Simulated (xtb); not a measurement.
**C2H8SeSi2 (SMILES CC1[SiH2][SiH2][Se]1) at GFN2-xTB**

Aim: the vertical ionisation energy of C2H8SeSi2 at GFN2-xTB, from 2 runs. 

The results are computed with xtb 6.7.1.

12 further runs of the same task are left out: 12 set aside as unsound or not needed.

## 1. The molecule

C2H8SeSi2: 13 atoms, total charge 0, spin state singlet. As SMILES, `CC1[SiH2][SiH2][Se]1`. Geometry: a GFN2-xTB relaxation, a rough one for these elements and not checked as a minimum.

Bond lengths: C1–C2 1.516 Å, C2–Si3 1.938 Å, Si3–Si4 2.329 Å, C2–Se5 2.032 Å, Si4–Se5 2.309 Å, C1–H6 1.089 Å, C1–H7 1.090 Å, C1–H8 1.090 Å, C2–H9 1.093 Å, Si3–H10 1.466 Å, Si3–H11 1.466 Å, Si4–H12 1.464 Å, Si4–H13 1.463 Å. Some angles: C1–C2–Si3 115.4°, C1–C2–Se5 110.9°, Si3–C2–Se5 102.5°, C2–Si3–Si4 87.6°, Si3–Si4–Se5 83.8°, C2–Se5–Si4 86.0°, C1–C2–H9 109.3°, Si3–C2–H9 113.0°, Se5–C2–H9 105.1°, C2–C1–H6 110.8°.

## 2. Energy and gradient at GFN2-xTB

.CHRG reads:

```
0
```

.UHF reads:

```
0
```

start.xyz reads:

```xyz
13

C     -1.50712000    -0.64453000     1.00125000
C     -0.28278000     0.23230000     0.82950000
Si     1.21536000    -0.60216000    -0.07271000
Si     0.98235000     1.00697000    -1.73979000
Se    -0.69156000     1.81886000    -0.37284000
H     -1.82878000    -1.05215000     0.04411000
H     -1.27570000    -1.47309000     1.67039000
H     -2.33618000    -0.07890000     1.42571000
H     -0.01173000     0.66801000     1.79454000
H      2.40670000    -0.57322000     0.78121000
H      0.89542000    -2.00134000    -0.37305000
H      0.43166000     0.66201000    -3.05181000
H      2.00236000     2.03725000    -1.93650000
```

Started as:

```
$ xtb start.xyz --json --grad -P 1 | tee out.txt
```

Log:

```text
* xtb version 6.7.1
[...]
          :  # basis functions                  46          :
[...]
          :  # electrons                        30          :
[...]
          :  Hamiltonian                  GFN2-xTB          :
[...]
          :  net charge                          0          :
          :  unpaired electrons                  0          :
[...]
   *** convergence criteria satisfied after 14 iterations ***
[...]
         ::                     SUMMARY                     ::
         :::::::::::::::::::::::::::::::::::::::::::::::::::::
         :: total energy             -14.985024227576 Eh    ::
         :: gradient norm              0.000360065991 Eh/a0 ::
         :: HOMO-LUMO gap              3.100868576347 eV    ::
         ::.................................................::
         :: SCC energy               -15.125929471660 Eh    ::
         :: -> isotropic ES            0.032067374795 Eh    ::
         :: -> anisotropic ES         -0.001065755449 Eh    ::
         :: -> anisotropic XC          0.005737416014 Eh    ::
         :: -> dispersion             -0.010644699706 Eh    ::
         :: repulsion energy           0.140905244083 Eh    ::
         :: add. restraining           0.000000000000 Eh    ::
         :: total charge              -0.000000000000 e     ::
         :::::::::::::::::::::::::::::::::::::::::::::::::::::
[...]
        15        2.0000           -0.3572931              -9.7224 (HOMO)
        16                         -0.2433383              -6.6216 (LUMO)
[...]
     #   Z          covCN         q      C6AA      α(0)
     1   6          3.778    -0.089    22.229     6.717
     2   6          3.723    -0.078    22.111     6.715
     3  14          3.810     0.399    99.324    19.066
     4  14          3.647     0.412    99.739    19.149
     5  34          2.004    -0.465   251.922    27.657
     6   1          0.925     0.033     2.548     2.496
     7   1          0.925     0.028     2.619     2.531
     8   1          0.925     0.046     2.377     2.411
     9   1          0.924     0.023     2.688     2.564
    10   1          0.918    -0.083     4.990     3.494
    11   1          0.917    -0.082     4.982     3.491
    12   1          0.918    -0.070     4.625     3.364
    13   1          0.918    -0.073     4.709     3.394
[...]
     #   Z sym  total        # sym  WBO       # sym  WBO       # sym  WBO
 ---------------------------------------------------------------------------
     1   6      3.997 --     2      1.034     6      0.987     7      0.979
                             8      0.978
     2   6      3.946 --     1      1.034     5      1.019     9      0.971
                             3      0.845
     3  14      3.565 --    11      0.888    10      0.888     2      0.845
                             4      0.822
     4  14      3.659 --     5      0.995    13      0.871    12      0.871
                             3      0.822
     5  34      2.211 --     2      1.019     4      0.995
     6   1      0.999 --     1      0.987
     7   1      0.999 --     1      0.979
     8   1      0.998 --     1      0.978
     9   1      0.999 --     2      0.971
[...]
molecular dipole:
                 x           y           z       tot (Debye)
 q only:        1.356      -1.282      -0.474
   full:        1.024      -1.130      -0.228       3.921
molecular quadrupole (traceless):
[...]
          | TOTAL ENERGY              -14.985024227576 Eh   |
          | GRADIENT NORM               0.000360065991 Eh/α |
          | HOMO-LUMO GAP               3.100868576347 eV   |
           -------------------------------------------------
[...]
```

Standard error:

```text
normal termination of xtb
```

Run time: 0.042 s. Hardware: 1 thread of Arm Neoverse N1, shared host.

## 3. The doublet cation

struc.xyz reads:

```xyz
13

C     -1.507120    -0.644530     1.001250
C     -0.282780     0.232300     0.829500
Si     1.215360    -0.602160    -0.072710
Si     0.982350     1.006970    -1.739790
Se    -0.691560     1.818860    -0.372840
H     -1.828780    -1.052150     0.044110
H     -1.275700    -1.473090     1.670390
H     -2.336180    -0.078900     1.425710
H     -0.011730     0.668010     1.794540
H      2.406700    -0.573220     0.781210
H      0.895420    -2.001340    -0.373050
H      0.431660     0.662010    -3.051810
H      2.002360     2.037250    -1.936500
```

Started as:

```
$ xtb struc.xyz --grad --json --gfn 2 -c 1 -u 1 | tee xtb.out
```

Log, shortened:

```text
* xtb version 6.7.1
[...]
          :  # basis functions                  46          :
[...]
          :  # electrons                        29          :
[...]
          :  Hamiltonian                  GFN2-xTB          :
[...]
          :  net charge                          1          :
          :  unpaired electrons                  1          :
[...]
   *** convergence criteria satisfied after 21 iterations ***
[...]
         ::                     SUMMARY                     ::
         :::::::::::::::::::::::::::::::::::::::::::::::::::::
         :: total energy             -14.528790003125 Eh    ::
         :: gradient norm              0.037258207237 Eh/a0 ::
         :: HOMO-LUMO gap              3.568418385302 eV    ::
         ::.................................................::
         :: SCC energy               -14.669695247208 Eh    ::
         :: -> isotropic ES            0.110445301863 Eh    ::
         :: -> anisotropic ES         -0.007798663028 Eh    ::
         :: -> anisotropic XC          0.005393107323 Eh    ::
         :: -> dispersion             -0.009414355611 Eh    ::
         :: repulsion energy           0.140905244083 Eh    ::
         :: add. restraining           0.000000000000 Eh    ::
         :: total charge               1.000000000000 e     ::
         :::::::::::::::::::::::::::::::::::::::::::::::::::::
[...]
        15        1.2985           -0.5507626             -14.9870 (HOMO)
        16                         -0.4196256             -11.4186 (LUMO)
[...]
molecular dipole:
                 x           y           z       tot (Debye)
 q only:        1.355       0.351      -1.208
   full:        1.162       0.604      -1.172       4.467
molecular quadrupole (traceless):
[...]
          | TOTAL ENERGY              -14.528790003125 Eh   |
          | GRADIENT NORM               0.037258207237 Eh/α |
          | HOMO-LUMO GAP               3.568418385302 eV   |
           -------------------------------------------------
[...]
```

Standard error:

```text
normal termination of xtb
```

Run time: 0.047 s. Hardware: 1 thread of Arm Neoverse N1, shared host.

## 4. Results

At GFN2-xTB:

| quantity | value |
| --- | --- |
| singlet C2H8SeSi2: total energy | -14.98502 Eh |
| singlet C2H8SeSi2: dipole moment | 3.92 D |
| singlet C2H8SeSi2: HOMO energy | -9.72 eV |
| singlet C2H8SeSi2: LUMO energy | -6.62 eV |
| singlet C2H8SeSi2: HOMO–LUMO gap | 3.10 eV |
| singlet C2H8SeSi2: dispersion energy | -27.95 kJ/mol |
| singlet C2H8SeSi2: largest force on an atom | 0.013 eV/Å |
| singlet C2H8SeSi2: mean polarisability (D4 model) | 103.0 bohr³ |
| doublet cation: total energy | -14.52879 Eh |
| doublet cation: HOMO energy (partly filled) | -14.99 eV |
| doublet cation: LUMO energy | -11.42 eV |
| doublet cation: dispersion energy | -24.72 kJ/mol |
| doublet cation: largest force on an atom | 1.295 eV/Å |
| doublet cation: mean polarisability (D4 model) | 98.3 bohr³ |
| vertical ionisation energy (to the doublet cation) | 12.415 eV |

What this shows: The vertical ionisation energy comes to 12.41 eV (1198 kJ/mol). xTB total energies overstate such differences by several eV unless an empirical shift is taken off; none is applied here. Mulliken charges (singlet C2H8SeSi2) run from -0.46 on Se5 to +0.41 on Si4. Mulliken charges (doublet cation) run from -0.13 on C2 to +0.46 on Si3.
